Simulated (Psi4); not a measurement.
# GaH2Cl (SMILES [H][Ga]([H])[Cl]) at 6 levels

Wanted: a comparison of 6 runs (HF/STO-3G, HF/3-21G, PBE0/6-31G**, PBE0/def2-SVP, TPSS/def2-SVP, M11/def2-SVPD) of GaH2Cl. 

The results are computed with Psi4 1.11.

6 further runs of the same task are left out: 3 for a known fault of the program, 2 that didn't finish, 1 set aside as unsound or not needed.

## (1) The structure to begin with

GaH2Cl: 4 atoms, total charge 0, spin state singlet. As SMILES, `[H][Ga]([H])[Cl]`. The shape comes from GFN2-xTB, which is rough for such elements, and wasn't checked as a minimum.

Bond lengths: Ga1–Cl4 2.069 Å, Ga1–H2 1.564 Å, Ga1–H3 1.564 Å. Angles: H2–Ga1–Cl4 121.1°, H3–Ga1–Cl4 121.1°, H2–Ga1–H3 117.7°.

## (2) Energy and forces at HF/STO-3G (run 1)

Input file job.py:

```python
import psi4

psi4.set_memory('1600 MB')
psi4.set_num_threads(1)
psi4.core.set_output_file('psi4.out', False)

geom = psi4.geometry("""
0 1
Ga     0.10935845     0.18267982    -0.00117163
H      3.06519247     0.19500084     0.02286569
H     -1.27605646     2.79363882    -0.03701973
Cl    -1.89849445    -3.17131949     0.01532568
units bohr
symmetry c1
no_reorient
no_com
""")

psi4.set_options({
    'puream': True,
    'e_convergence': 1e-09,
    'd_convergence': 1e-08,
    'scf_type': 'pk',
})

result, w = psi4.gradient('hf/STO-3G', return_wfn=True)
psi4.oeprop(w, 'LOWDIN_CHARGES', 'DIPOLE', 'MULLIKEN_CHARGES')
print('gradient / Eh bohr^-1')
print(result.np.round(6))
print(f'energy = {w.energy():.10f} Eh')
for k, v in sorted(psi4.core.scalar_variables().items()):
    print(f'{k:45s} {v:18.10f}')
```

Run with:

```sh
$ python job.py
```

psi4.out:

```text
[...]
  Running in c1 symmetry.
[...]
  Nuclear repulsion =  161.654819634505344
[...]
  Multiplicity = 1
[...]
  Nalpha       = 25
  Nbeta        = 25
[...]
    Number of basis functions: 29
[...]
   @RHF iter   1: -2356.27460735098157   -2.62424e+00   2.24523e-02 DIIS/ADIIS
[...]
   @RHF iter  13: -2356.66705629422586   -3.18323e-12   8.38913e-09 DIIS
[...]
  @RHF Final Energy: -2356.66705629422586
   => Energetics <=
    Nuclear Repulsion Energy =            161.6548196345053441
    One-Electron Energy =               -3622.5234321719181025
    Two-Electron Energy =                1104.2015562431874969
    Total Energy =                      -2356.6670562942254037
[...]
  -Total Gradient:
     Atom            X                  Y                   Z
    ------   -----------------  -----------------  -----------------
       1       -0.019280786411    -0.032208844957     0.000120830703
       2        0.053834440759     0.004228751881     0.000405664683
       3       -0.021703333390     0.049446166829    -0.000636352536
       4       -0.012850320960    -0.021466073771     0.000109857151
[...]
 Multipole Moments:
 ------------------------------------------------------------------------------------
     Multipole            Electronic (a.u.)      Nuclear  (a.u.)        Total (a.u.)
 ------------------------------------------------------------------------------------
 L = 1.  Multiply by 2.5417464519 to convert [e a0] to [Debye]
 Dipole X            :         27.5213553          -27.0951577            0.4261976
 Dipole Y            :         45.9726650          -45.2607173            0.7119478
 Dipole Z            :         -0.2137653            0.2100620           -0.0037033
 Magnitude           :                                                    0.8297757
[...]
  Mulliken Charges: (a.u.)
   Center  Symbol    Alpha    Beta     Spin     Total
       1    GA    15.22167 15.22167  0.00000  0.55666
       2     H     0.54656  0.54656  0.00000 -0.09311
       3     H     0.54656  0.54656  0.00000 -0.09311
       4    CL     8.68522  8.68522  0.00000 -0.37044
   Total alpha = 25.00000, Total beta = 25.00000, Total charge =  0.00000
  Lowdin Charges: (a.u.)
   Center  Symbol    Alpha    Beta     Spin     Total
       1    GA    15.29215 15.29215  0.00000  0.41571
       2     H     0.54510  0.54510  0.00000 -0.09020
[...]
```

Standard output:

```text
gradient / Eh bohr^-1
[[-0.019281 -0.032209  0.000121]
 [ 0.053834  0.004229  0.000406]
 [-0.021703  0.049446 -0.000636]
 [-0.01285  -0.021466  0.00011 ]]
energy = -2356.6670562942 Eh
CURRENT ENERGY                                  -2356.6670562942
CURRENT REFERENCE ENERGY                        -2356.6670562942
DD SOLVATION ENERGY                                 0.0000000000
HF KINETIC ENERGY                                2345.5851878787
HF POTENTIAL ENERGY                             -4702.2522441729
HF TOTAL ENERGY                                 -2356.6670562942
HF VIRIAL RATIO                                     2.0047245645
NUCLEAR REPULSION ENERGY                          161.6548196345
ONE-ELECTRON ENERGY                             -3622.5234321719
PCM POLARIZATION ENERGY                             0.0000000000
PE ENERGY                                           0.0000000000
SCF ITERATION ENERGY                            -2356.6670562942
SCF ITERATIONS                                     13.0000000000
SCF TOTAL ENERGY                                -2356.6670562942
TWO-ELECTRON ENERGY                              1104.2015562432
```

It took 1.2 s on 1 thread of INTEL XEON PLATINUM 8581C at 2.30GHz (Emerald Rapids), shared host; peak memory 0.19 GiB.

## (3) Energy and forces at HF/3-21G (run 2)

Input file job.dat:

```
memory 1600 mb

molecule mol {
  Ga     0.057870     0.096670    -0.000620
  H      1.622030     0.103190     0.012100
  H     -0.675260     1.478330    -0.019590
  Cl    -1.004640    -1.678190     0.008110
  units angstrom
  symmetry c1
  no_reorient
  no_com
}

set basis 3-21G
set puream true
set e_convergence 1e-09
set d_convergence 1e-08
set scf_type pk

gradient("scf")
```

Run with:

```sh
$ psi4 -i job.dat -o job.out -n 1
```

job.out:

```text
[...]
  Running in c1 symmetry.
[...]
  Nuclear repulsion =  161.654819516403620
[...]
  Multiplicity = 1
[...]
  Nalpha       = 25
  Nbeta        = 25
[...]
    Number of basis functions: 39
[...]
   @RHF iter   1: -2371.92476023551808   -4.00888e+00   1.83826e-02 ADIIS/DIIS
[...]
   @RHF iter  10: -2372.32296961543534   -3.18323e-12   2.55135e-09 DIIS
[...]
    Orbital Energies [Eh]
    ---------------------
    Doubly Occupied:
       1A   -376.466800     2A   -104.090742     3A    -47.999313
       4A    -42.258662     5A    -42.257138     6A    -42.256562
       7A    -10.487181     8A     -7.950362     9A     -7.946935
      10A     -7.946551    11A     -6.392973    12A     -4.469191
      13A     -4.468545    14A     -4.463977    15A     -1.165816
      16A     -1.151841    17A     -1.147186    18A     -1.146577
      19A     -1.146277    20A     -1.076090    21A     -0.614818
      22A     -0.494434    23A     -0.485924    24A     -0.472976
      25A     -0.421735
[...]
  @RHF Final Energy: -2372.32296961543534
   => Energetics <=
    Nuclear Repulsion Energy =            161.6548195164036201
    One-Electron Energy =               -3630.3983661851634679
    Two-Electron Energy =                1096.4205770533242230
    Total Energy =                      -2372.3229696154357953
[...]
 Multipole Moments:
 ------------------------------------------------------------------------------------
     Multipole            Electronic (a.u.)      Nuclear  (a.u.)        Total (a.u.)
 ------------------------------------------------------------------------------------
 L = 1.  Multiply by 2.5417464519 to convert [e a0] to [Debye]
 Dipole X            :         27.5535934          -27.0951577            0.4584356
 Dipole Y            :         46.0265135          -45.2607170            0.7657965
 Dipole Z            :         -0.2141971            0.2100620           -0.0041352
 Magnitude           :                                                    0.8925382
[...]
  -Total Gradient:
     Atom            X                  Y                   Z
    ------   -----------------  -----------------  -----------------
       1       -0.036438981314    -0.060871491828     0.000277877431
       2       -0.001255275245     0.006175720169    -0.000061724534
       3        0.006035908814     0.001813237602     0.000038835134
       4        0.031658347752     0.052882534063    -0.000254988030
[...]
```

Wall time 1.3 s (1 thread of INTEL XEON PLATINUM 8581C at 2.30GHz (Emerald Rapids), shared host); peak memory 0.22 GiB.

Runs 3 to 5 aren't shown in full; the table further down has their settings and results.

## (4) A single-point energy at M11/def2-SVPD (sfX2C, density fitting, ddPCM dichloromethane) (run 6)

Input file input.json:

```json
{
 "schema_name": "qcschema_input",
 "schema_version": 1,
 "molecule": {
  "schema_name": "qcschema_molecule",
  "schema_version": 2,
  "symbols": ["Ga", "H", "H", "Cl"],
  "geometry": [0.10935845, 0.18267982, -0.00117163, 3.06519247, 0.19500084, 0.02286569, -1.27605646, 2.79363882, -0.03701973, -1.89849445, -3.17131949, 0.01532568],
  "molecular_charge": 0,
  "molecular_multiplicity": 1,
  "fix_symmetry": "c1"
 },
 "driver": "energy",
 "model": {
  "method": "m11",
  "basis": "def2-SVPD"
 },
 "keywords": {
  "relativistic": "x2c",
  "ddx": true,
  "ddx_model": "pcm",
  "ddx_solvent": "dichloromethane",
  "ddx_radii_set": "uff"
 }
}
```

Run with:

```sh
$ psi4 --qcschema input.json -n 1 --memory 1600MB
```

stdout:

```text
[...]
  Running in c1 symmetry.
[...]
  Nuclear repulsion =  161.654819634505344
[...]
  Multiplicity = 1
[...]
  Nalpha       = 25
  Nbeta        = 25
[...]
    Number of basis functions: 81
[...]
    WARNING: The X2C and Dirac Hamiltonians have substatially different eigenvalues!
             This is probably caused by the recontraction of the basis set.
[...]
   @DF-RKS iter   1: -2400.24349038183209   -1.92071e+00   3.05936e-02 DIIS/ADIIS
[...]
   @DF-RKS iter  10: -2401.94633453280176   -3.35112e-08   2.85313e-07 DIIS
[...]
    Orbital Energies [Eh]
    ---------------------
    Doubly Occupied:
       1A   -377.708485     2A   -102.505027     3A    -47.325801
       4A    -41.517571     5A    -41.514344     6A    -41.513829
       7A     -9.710939     8A     -7.450845     9A     -7.446885
      10A     -7.445933    11A     -5.832524    12A     -4.059589
      13A     -4.051819    14A     -4.048132    15A     -1.036418
      16A     -1.021788    17A     -1.018875    18A     -1.017403
      19A     -1.016476    20A     -0.942794    21A     -0.588831
      22A     -0.466382    23A     -0.465677    24A     -0.452279
      25A     -0.396225
[...]
  @DF-RKS Final Energy: -2401.94633453280176
   => Energetics <=
    Nuclear Repulsion Energy =            161.6548196345053441
    One-Electron Energy =               -3658.2626570083821207
    Two-Electron Energy =                1151.0454736676492757
    DFT Exchange-Correlation Energy =     -56.3797683937213279
    Empirical Dispersion Energy =           0.0000000000000000
    VV10 Nonlocal Energy =                  0.0000000000000000
    DD Solvation Energy =                 -0.0042024328527558
    Total Energy =                      -2401.9463345328017567
[...]
 Multipole Moments:
 ------------------------------------------------------------------------------------
     Multipole            Electronic (a.u.)      Nuclear  (a.u.)        Total (a.u.)
 ------------------------------------------------------------------------------------
 L = 1.  Multiply by 2.5417464519 to convert [e a0] to [Debye]
 Dipole X            :          0.5015232           -0.1631391            0.3383841
 Dipole Y            :          0.8382286           -0.2725206            0.5657080
 Dipole Z            :         -0.0049676            0.0019131           -0.0030545
 Magnitude           :                                                    0.6591955
[...]
```

The result, in JSON:

```text
{
 "driver": "energy",
 "model": {
  "method": "m11",
  "basis": "def2-SVPD"
 },
 "success": true,
 "return_result": -2401.9463345328018,
 "properties": {
  "calcinfo_nbasis": 81,
  "calcinfo_nmo": 81,
  "calcinfo_nalpha": 25,
  "calcinfo_nbeta": 25,
  "calcinfo_natom": 4,
  "nuclear_repulsion_energy": 161.65481963450534,
  "return_energy": -2401.9463345328018,
  "scf_one_electron_energy": -3658.262657008382,
  "scf_two_electron_energy": 1151.0454736676493,
  "scf_xc_energy": -56.37976839372133,
  "scf_dipole_moment": [0.33838406915677854, 0.5657080410334809, -0.003054493893952487],
  "scf_total_energy": -2401.9463345328018,
  "scf_iterations": 10
 }
}
```

It took 6.3 s on 1 thread of INTEL XEON PLATINUM 8581C at 2.30GHz (Emerald Rapids), shared host; peak memory 0.74 GiB.

## (5) All runs side by side

```csv
run,level,integration grid,task,energy (Eh),dipole moment (D),HOMO energy (eV),LUMO energy (eV),wall time
1,HF/STO-3G,–,gradient,-2356.667056,2.11,-8.45,4.09,1.2 s
2,HF/3-21G,–,gradient,-2372.322970,2.27,-11.48,0.84,1.3 s
3,PBE0/6-31G** (spherical functions),99 radial × 590 angular,gradient,-2385.581196,1.32,-8.36,-1.73,6.9 s
4,PBE0/def2-SVP,99 radial × 590 angular,gradient,-2385.489194,1.02,-8.27,-1.61,5.7 s
5,TPSS/def2-SVP,99 radial × 590 angular,energy,-2385.915848,0.90,-7.18,-2.26,9.6 s
6,"M11/def2-SVPD (sfX2C, density fitting, ddPCM dichloromethane)",75 radial × 302 angular,energy,-2401.946335,1.68,-10.78,-0.03,6.3 s
```

## (6) Outcome

| quantity | value |
| --- | --- |
| run 6: total energy | -2401.94633 Eh |
| run 6: dipole moment | 1.68 D |
| run 6: HOMO energy | -10.78 eV |
| run 6: LUMO energy | -0.03 eV |
| run 6: HOMO–LUMO gap | 10.75 eV |
| run 6: solvent term in the energy | -11.0 kJ/mol |

In words: The dipole moment (its size) runs from 0.90 D (TPSS/def2-SVP) to 2.27 D (HF/3-21G). The two ends differ in method and basis. The HOMO–LUMO gap runs from 4.93 eV (TPSS/def2-SVP) to 12.54 eV (HF/STO-3G). Totals of different functionals can't be ranked against each other. Some runs of one species differ in core potentials or relativity; totals across that change don't compare. In run 1 the basis is minimal, so the values are rough. All runs together took 31 s, the longest 9.6 s.
